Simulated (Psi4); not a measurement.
**SiCNCl2F (SMILES N#C[Si](F)(Cl)Cl) at M06-2X/cc-pVDZ**

Aim: the vertical ionisation energy of SiCNCl2F at M06-2X/cc-pVDZ, from 2 runs. 

Program for the calculation: Psi4 1.11.

## Step 1: Starting point

SiCNCl2F has 6 atoms, charge 0, and is taken as a singlet. As SMILES, `N#C[Si](F)(Cl)Cl`. The shape is that of a PBE0-D4/def2-TZVP optimisation.

Bond lengths: N1–C2 1.151 Å, C2–Si3 1.830 Å, Si3–F4 1.572 Å, Si3–Cl5 2.006 Å, Si3–Cl6 2.006 Å. Angles: N1–C2–Si3 179.1°, C2–Si3–F4 107.4°, C2–Si3–Cl5 109.0°, C2–Si3–Cl6 109.0°, F4–Si3–Cl5 109.6°, F4–Si3–Cl6 109.6°, Cl5–Si3–Cl6 112.0°.

## Step 2: Energy and gradient at M06-2X/cc-pVDZ

Input file ccl2fnsi.inp:

```
memory 2200 MB

molecule {
  N      1.752600    -1.361000     1.114200
  C      0.923100    -0.763300     0.585900
  Si    -0.381900     0.210300    -0.249400
  F     -1.471500    -0.801900    -0.758800
  Cl     0.422900     1.177100    -1.812500
  Cl    -1.203100     1.474700     1.074300
  symmetry c1
}

set basis cc-pVDZ
set reference rks
set puream true
set e_convergence 1e-09
set d_convergence 1e-08
set scf_type pk
set dft_radial_points 99
set dft_spherical_points 590

e_tot = gradient('m06-2x')
print_variables()
```

Command:

```console
$ psi4 -n 1 ccl2fnsi.inp ccl2fnsi.out
```

ccl2fnsi.out:

```text
[...]
  Running in c1 symmetry.
[...]
  Nuclear repulsion =  414.637220120483050
[...]
  Multiplicity = 1
[...]
  Nalpha       = 35
  Nbeta        = 35
[...]
    Number of basis functions: 96
[...]
   @RKS iter   1: -1402.53706494293647   -3.90812e-01   4.84744e-03 ADIIS/DIIS
[...]
   @RKS iter  11: -1402.63770023885763   -1.97815e-11   8.25038e-09 DIIS
[...]
    Orbital Energies [Eh]
    ---------------------
    Doubly Occupied:
       1A   -102.700917     2A   -102.700900     3A    -67.199578
       4A    -25.303962     5A    -14.804862     6A    -10.599132
       7A     -9.848949     8A     -9.848920     9A     -7.568846
      10A     -7.568826    11A     -7.564031    12A     -7.564012
      13A     -7.563984    14A     -7.563965    15A     -5.717763
      16A     -4.027808    17A     -4.027068    18A     -4.025965
      19A     -1.391297    20A     -1.043825    21A     -0.990257
      22A     -0.962865    23A     -0.715792    24A     -0.632045
      25A     -0.593868    26A     -0.589222    27A     -0.536903
      28A     -0.505089    29A     -0.471958    30A     -0.456342
      31A     -0.449027    32A     -0.444799    33A     -0.429970
      34A     -0.426574    35A     -0.418611
[...]
  @RKS Final Energy: -1402.63770023885763
   => Energetics <=
    Nuclear Repulsion Energy =            414.6372201204830503
    One-Electron Energy =               -2761.2807335838269864
    Two-Electron Energy =                 991.6235772278756713
    DFT Exchange-Correlation Energy =     -47.6177640033893610
    Empirical Dispersion Energy =           0.0000000000000000
    VV10 Nonlocal Energy =                  0.0000000000000000
    Total Energy =                      -1402.6377002388576329
[...]
 Multipole Moments:
 ------------------------------------------------------------------------------------
     Multipole            Electronic (a.u.)      Nuclear  (a.u.)        Total (a.u.)
 ------------------------------------------------------------------------------------
 L = 1.  Multiply by 2.5417464519 to convert [e a0] to [Debye]
 Dipole X            :         -1.9378784            1.5047054           -0.4331731
 Dipole Y            :          1.1882926           -0.5990592            0.5892333
 Dipole Z            :         -1.2133331            0.9091388           -0.3041943
 Magnitude           :                                                    0.7920663
[...]
  -Total Gradient:
     Atom            X                  Y                   Z
    ------   -----------------  -----------------  -----------------
       1       -0.012427147145     0.009013669744    -0.007928930896
       2        0.007054183093    -0.005127306029     0.004505665686
       3       -0.022120885287    -0.015087979942    -0.010863698933
       4        0.026962494631     0.024477964905     0.012662510875
       5       -0.004288083178    -0.005761022273     0.009103249206
       6        0.004995218351    -0.007481321776    -0.007379561688
[...]
```

Wall time 2.2 min (1 thread of AMD EPYC 7R43 (Zen 3), shared host); peak memory 1.4 GiB.

## Step 3: The doublet cation: a single-point energy at UM06-2X/cc-pVDZ

Input file calc.inp:

```
memory 2200 MB

molecule mol {
  1 2
  N      1.752600    -1.361000     1.114200
  C      0.923100    -0.763300     0.585900
  Si    -0.381900     0.210300    -0.249400
  F     -1.471500    -0.801900    -0.758800
  Cl     0.422900     1.177100    -1.812500
  Cl    -1.203100     1.474700     1.074300
  symmetry c1
  no_reorient
  no_com
}

set basis cc-pVDZ
set reference uks
set puream true
set e_convergence 1e-09
set d_convergence 1e-08
set scf_type pk
set dft_radial_points 99
set dft_spherical_points 590
set maxiter 100

energy_value, wavefunction = energy('m06-2x', return_wfn=True)
print_variables()
```

Command:

```console
$ psi4 calc.inp calc.out -n 1
```

calc.out:

```text
[...]
  Running in c1 symmetry.
[...]
  Nuclear repulsion =  414.637220120483050
[...]
  Multiplicity = 2
[...]
  Nalpha       = 35
  Nbeta        = 34
[...]
    Number of basis functions: 96
[...]
   @UKS iter   1: -1402.03947515526033    1.06778e-01   5.12054e-03 DIIS/ADIIS
[...]
   @UKS iter  25: -1402.17244480160025   -8.41283e-12   5.18848e-09 DIIS
[...]
   @S^2 Observed:                7.601753284E-01
[...]
    Orbital Energies [Eh]
    ---------------------
    Alpha Occupied:
       1A   -102.971753     2A   -102.971705     3A    -67.415018
       4A    -25.493887     5A    -15.022865     6A    -10.810517
       7A    -10.115754     8A    -10.115705     9A     -7.839563
      10A     -7.839513    11A     -7.833568    12A     -7.833525
      13A     -7.828779    14A     -7.828735    15A     -5.933823
      16A     -4.243592    17A     -4.243424    18A     -4.241755
      19A     -1.578469    20A     -1.260806    21A     -1.244590
      22A     -1.220928    23A     -0.925024    24A     -0.827257
      25A     -0.798376    26A     -0.793833    27A     -0.746506
      28A     -0.731200    29A     -0.708991    30A     -0.691289
      31A     -0.688743    32A     -0.672250    33A     -0.658939
      34A     -0.648415    35A     -0.643264
[...]
  @UKS Final Energy: -1402.17244480160025
   => Energetics <=
    Nuclear Repulsion Energy =            414.6372201204830503
    One-Electron Energy =               -2745.1311506781830758
    Two-Electron Energy =                 975.7494874950966732
    DFT Exchange-Correlation Energy =     -47.4280017389968478
    Empirical Dispersion Energy =           0.0000000000000000
    VV10 Nonlocal Energy =                  0.0000000000000000
    Total Energy =                      -1402.1724448016002498
  UHF NO Occupations:
  HONO-2 :   33  A 1.9980298
  HONO-1 :   34  A 1.9973130
[...]
 Multipole Moments:
 ------------------------------------------------------------------------------------
     Multipole            Electronic (a.u.)      Nuclear  (a.u.)        Total (a.u.)
 ------------------------------------------------------------------------------------
 L = 1.  Multiply by 2.5417464519 to convert [e a0] to [Debye]
 Dipole X            :         26.0780411          -26.5444160           -0.4663748
 Dipole Y            :        -48.6652638           50.4573883            1.7921246
 Dipole Z            :         21.3648541          -21.8365413           -0.4716872
 Magnitude           :                                                    1.9109434
[...]
```

Run time: 2.7 min. Hardware: 1 thread of AMD EPYC 7R43 (Zen 3), shared host; peak memory 1.4 GiB.

## Step 4: Summary of results

Level: M06-2X/cc-pVDZ.

| quantity | value |
| --- | --- |
| singlet SiCNCl2F: total energy | -1402.63770 Eh |
| singlet SiCNCl2F: dipole moment | 2.01 D |
| singlet SiCNCl2F: HOMO energy | -11.39 eV |
| singlet SiCNCl2F: LUMO energy | -0.23 eV |
| singlet SiCNCl2F: HOMO–LUMO gap | 11.16 eV |
| singlet SiCNCl2F: largest force on an atom | 1.983 eV/Å |
| doublet cation: total energy | -1402.17244 Eh |
| doublet cation: HOMO energy (highest over α and β) | -16.83 eV |
| doublet cation: LUMO energy (lowest over α and β) | -13.98 eV |
| doublet cation: ⟨S²⟩ | 0.760 |
| vertical ionisation energy (to the doublet cation) | 12.660 eV |

In words: The vertical ionisation energy comes to 12.66 eV (1222 kJ/mol). The largest force (singlet SiCNCl2F) is 1.98 eV/Å: the shape isn't a stationary point for this species at this level. −ε(HOMO) before ionisation, 11.39 eV, is 1.27 eV below this ionisation energy. With no_com the log's rotational constants are taken about the origin, not the centre of mass, so they aren't the molecule's.
